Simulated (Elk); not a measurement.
# Ru: core-level binding energies, part 4 of 4

Aim: binding energies of core electrons in Ru: take charge out of one atom's core in a cell of 2 atoms, put it among the valence electrons, and compare total energies and eigenvalues. Runs with the next element on that site test the Z+1 picture of a screened hole. The runs shown use Elk. Its runs: the reference run (Elk); hole of 1 electron in 3d5/2 of atom 1 (Ru) (Elk); hole of 0.5 electron in 3d5/2 of atom 1 (Ru) (Elk); atom 1 (Ru) replaced by Rh (Elk).

Elk 11.2.3 with local patches; atomic units in Elk's input and logs; a cell built from a prototype (hcp type), not taken from measurement.

### 5 Atom 1 (Ru) replaced by Rh, Elk

Contents of elk.in:

```
tasks
  0

xctype
  22

rgkmax
  7.0

gmaxvr
  12.0

lmaxapw
  8

lmaxo
  6

lmaxi
  3

nrmtscf
  1.5

nempty
  5

epspot
  1e-06

epsengy
  1e-05

maxscl
  120

lradstp
  4

swidth
  0.003

sppath
  './'

avec
  5.09742215999 0.00000000000 0.00000000000
  -2.54871108000 4.41449708436 0.00000000000
  0.00000000000 0.00000000000 8.25782389917

atoms
  2
  'Rh.in'
  1
  0.333333333000 0.666666667000 0.250000000000   0.000 0.000 0.000
  'Ru.in'
  1
  0.666666667000 0.333333333000 0.750000000000   0.000 0.000 0.000

ngridk
  11 11 6
```

Elk's species files are used as shipped, but for the radius rmt:

```
Rh.in: 0.298142E-06    2.4000    45.1320    600    : rminsp, rmt, rmaxsp, nrmt
Ru.in: 0.301511E-06    2.4000    45.0592    600    : rminsp, rmt, rmaxsp, nrmt
```

Launch:

```console
$ OMP_NUM_THREADS=1 elk
```

Standard output:

```text
┌─────────────────────────────────┐
│ Elk code version 11.2.3 started │
└─────────────────────────────────┘

Info(readinput): the functional depends on the density's gradient
 twice the muffin-tin radial points are taken where nrmtscf is not given

┌──────────────────┐
│ Current task : 0 │
└──────────────────┘

Info(findsymcrys): atomic basis shift (lattice) :
  0.6666666670      0.3333333330      0.7500000000
See GEOMETRY.OUT for new atomic positions

┌──────────────────┐
│ Elk code stopped │
└──────────────────┘
```

INFO.OUT:

```text
[... 27 lines as in the session's run before ...]
Species : 1 (Rh)
 parameters loaded from : Rh.in
 name : rhodium
 nuclear charge    :   -45.00000000
 electronic charge :    45.00000000
 atomic mass :    187585.2511
[... 2 lines as in the session's run before ...]
 inner part over the whole radius :   0.9475582185E-02
[... 1 line as in the session's run before ...]
 approximate nuclear radius :   0.8524867730E-04
 number of mesh points to nuclear radius :    334
[... 53 lines as in the session's run before ...]
Total nuclear charge    :   -89.00000000
Total core charge       :    56.00000000
Total valence charge    :    33.00000000
[... 1 line as in the session's run before ...]
Total electronic charge :    89.00000000
[... 1 line as in the session's run before ...]
Effective Wigner radius, rₛ :   0.7928778389
[... 23 lines as in the session's run before ...]
┌──────────────────────────────┐
│ Self-consistent loop started │
└──────────────────────────────┘

┌─────────────────┐
│ Loop number : 1 │
└─────────────────┘

Energies :
 Fermi                       :     0.30918208809890
 sum of occupied eigenvalues :     -5557.5427952141
 electron kinetic            :      9686.2803359945
 core electron kinetic       :      9414.5558502861
 Coulomb                     :     -18731.932297341
 Coulomb potential           :     -14900.983322752
 nuclear-nuclear             :     -1262.8033772399
 electron-nuclear            :     -20079.374749763
 Hartree                     :      2610.2458296628
 Madelung                    :     -11281.440635965
 xc potential                :     -342.83980845691
 exchange                    :     -262.03744941824
 correlation                 :     -5.3644841423292
 electron entropic           :    -0.12615178341993E-02
 total energy                :     -9313.0551564244

Density of states at Fermi energy :    40.13275264
 (states/Hartree/unit cell)

Estimated indirect band gap :   0.1593555239E-02
 from k-point 66 to k-point 59
Estimated direct band gap   :   0.1351079363E-01
 at k-point 59

Charges :
 core                        :    56.00000000
 valence                     :    33.00000000
 interstitial                :    3.499909963
 muffin-tins (core leakage)
  species : 1 (Rh)
   atom 1                    :    43.32557305     ( -0.1047723604E-05)
  species : 2 (Ru)
   atom 1                    :    42.17451699     ( -0.9073546003E-06)
 total in muffin-tins        :    85.50009004
 total calculated charge     :    88.99781868
 total charge                :    89.00000000
 error                       :   0.2181324770E-02

┌─────────────────┐
│ Loop number : 2 │
└─────────────────┘

Energies :
 Fermi                       :     0.30977097972023
 sum of occupied eigenvalues :     -5557.6120078090
 electron kinetic            :      9686.5082993210
 core electron kinetic       :      9414.6327893804
 Coulomb                     :     -18732.191605431
 Coulomb potential           :     -14900.848463652
 nuclear-nuclear             :     -1262.8033772399
 electron-nuclear            :     -20080.043308071
 Hartree                     :      2610.6550798804
 Madelung                    :     -11281.767373605
 xc potential                :     -343.27184347767
 exchange                    :     -262.05411389433
 correlation                 :     -5.3644863435404
 electron entropic           :    -0.12646228264182E-02
 total energy                :     -9313.1031709706

Density of states at Fermi energy :    40.19473661
 (states/Hartree/unit cell)

Estimated indirect band gap :   0.2478402407E-02
 from k-point 66 to k-point 59
Estimated direct band gap   :   0.1433477223E-01
 at k-point 59

Charges :
 core                        :    56.00000000
 valence                     :    33.00000000
 interstitial                :    3.490497508
 muffin-tins (core leakage)
  species : 1 (Rh)
   atom 1                    :    43.33492940     ( -0.1047888340E-05)
  species : 2 (Ru)
   atom 1                    :    42.17457310     ( -0.9077824785E-06)
 total in muffin-tins        :    85.50950249
 total calculated charge     :    88.99781732
 total charge                :    89.00000000
 error                       :   0.2182675237E-02

RMS change in Kohn-Sham potential (target) :   0.1596733758     (  0.1000000000E-05)
Absolute change in total energy (target)   :   0.4801454620E-01 (  0.1000000000E-04)

[... loops left out ...]

┌──────────────────┐
│ Loop number : 18 │
└──────────────────┘

Energies :
 Fermi                       :     0.43655853233889
 sum of occupied eigenvalues :     -5549.6302706550
 electron kinetic            :      9696.9859656363
 core electron kinetic       :      9415.0422248347
 Coulomb                     :     -18741.361607247
 Coulomb potential           :     -14894.330681879
 nuclear-nuclear             :     -1262.8033772399
 electron-nuclear            :     -20105.601896483
 Hartree                     :      2627.0436664754
 Madelung                    :     -11294.196266307
 xc potential                :     -352.28555441200
 exchange                    :     -262.71977204000
 correlation                 :     -5.3643353950879
 electron entropic           :    -0.15661796288442E-02
 total energy                :     -9312.4613152255

Density of states at Fermi energy :    50.53624368
 (states/Hartree/unit cell)

Estimated indirect band gap :   0.1268927536E-02
 from k-point 94 to k-point 87
Estimated direct band gap   :   0.1405451887E-01
 at k-point 81

Charges :
 core                        :    56.00000000
 valence                     :    33.00000000
 interstitial                :    3.091521554
 muffin-tins (core leakage)
  species : 1 (Rh)
   atom 1                    :    43.55364527     ( -0.1052714659E-05)
  species : 2 (Ru)
   atom 1                    :    42.35483317     ( -0.9226718056E-06)
 total in muffin-tins        :    85.90847845
 total calculated charge     :    88.99779389
 total charge                :    89.00000000
 error                       :   0.2206108610E-02

RMS change in Kohn-Sham potential (target) :   0.8420565736E-08 (  0.1000000000E-05)
Absolute change in total energy (target)   :   0.8078081009E-05 (  0.1000000000E-04)

Convergence targets achieved

┌──────────────────┐
│ Loop number : 19 │
└──────────────────┘

Energies :
 Fermi                       :     0.43655852607824
 sum of occupied eigenvalues :     -5549.6302712597
 electron kinetic            :      9696.9859648540
 core electron kinetic       :      9415.0422242043
 Coulomb                     :     -18741.361607100
 Coulomb potential           :     -14894.330681862
 nuclear-nuclear             :     -1262.8033772399
 electron-nuclear            :     -20105.601896284
 Hartree                     :      2627.0436664243
 Madelung                    :     -11294.196266169
 xc potential                :     -352.28555425204
 exchange                    :     -262.71977203615
 correlation                 :     -5.3643353947587
 electron entropic           :    -0.15661796370459E-02
 total energy                :     -9312.4613158564

Density of states at Fermi energy :    50.53624390
 (states/Hartree/unit cell)

Estimated indirect band gap :   0.1268926977E-02
 from k-point 94 to k-point 82
Estimated direct band gap   :   0.1405451897E-01
 at k-point 88

Charges :
 core                        :    56.00000000
 valence                     :    33.00000000
 interstitial                :    3.091521543
 muffin-tins (core leakage)
  species : 1 (Rh)
   atom 1                    :    43.55364528     ( -0.1052716140E-05)
  species : 2 (Ru)
   atom 1                    :    42.35483317     ( -0.9226704734E-06)
 total in muffin-tins        :    85.90847846
 total calculated charge     :    88.99779389
 total charge                :    89.00000000
 error                       :   0.2206108538E-02

┌──────────────────────────────┐
│ Self-consistent loop stopped │
└──────────────────────────────┘

Wrote STATE.OUT
```

EVALCORE.OUT:

```text
Species :    1 (Rh), atom :    1
 n =  1, l =  0, k =  1 :   -845.1687307
 n =  2, l =  0, k =  1 :   -122.0428630
 n =  2, l =  1, k =  1 :   -112.9741420
 n =  2, l =  1, k =  2 :   -107.6642087
 n =  3, l =  0, k =  1 :   -21.34562231
 n =  3, l =  1, k =  1 :   -17.79677834
 n =  3, l =  1, k =  2 :   -16.88295932
 n =  3, l =  2, k =  2 :   -10.59514404
 n =  3, l =  2, k =  3 :   -10.41481202

Species :    2 (Ru), atom :    1
 n =  1, l =  0, k =  1 :   -804.7525042
 n =  2, l =  0, k =  1 :   -115.2286874
 n =  2, l =  1, k =  1 :   -106.4496148
 n =  2, l =  1, k =  2 :   -101.6426427
 n =  3, l =  0, k =  1 :   -19.83268536
 n =  3, l =  1, k =  1 :   -16.42760186
 n =  3, l =  1, k =  2 :   -15.61162134
 n =  3, l =  2, k =  2 :   -9.580178269
 n =  3, l =  2, k =  3 :   -9.421098304
```

Wall time 26 s (1 thread of Arm Neoverse V2, shared host); peak memory 0.05 GiB.

In short: no gap.

### 6 The series in one table

Levels count down from each run's Fermi level.

| atom | shell | hole (e) | level, ground state (eV) | level, with hole (eV) | total energy over the ground state (eV) |
| --- | --- | --- | --- | --- | --- |
| Ru1 | 3d5/2 | 1 | 268.08 | 288.67 | 278.36 |
| Ru1 | 3d5/2 | 0.5 | 268.08 | 278.46 | 136.61 |

### 7 What came out

What follows sums up all 4 parts.

| quantity | value |
| --- | --- |
| Ru1 3d5/2, whole hole (ΔSCF) | 278.36 eV |
| Ru1 3d5/2, level at half a hole | 278.46 eV |
| charge in the sphere: hole site plus one electron, and Rh on that site | 43.55 and 43.55 e |

**Reading.** The whole hole in Ru1 3d5/2 costs 278.4 eV, 10.3 eV more than the ground-state eigenvalue: Kohn-Sham core levels lie too high. The level at half a hole, 278.5 eV, comes within 0.1 eV of it, as the transition-state rule says. Adding the missing core electron back, the site with the hole holds 43.55 e in its sphere against 43.55 e for Rh there: to the valence electrons a hole looks like the next element. The hole repeats with the cell, 2.7 Å apart at the least, so its images interact; absolute binding energies also hang on the functional by some eV.
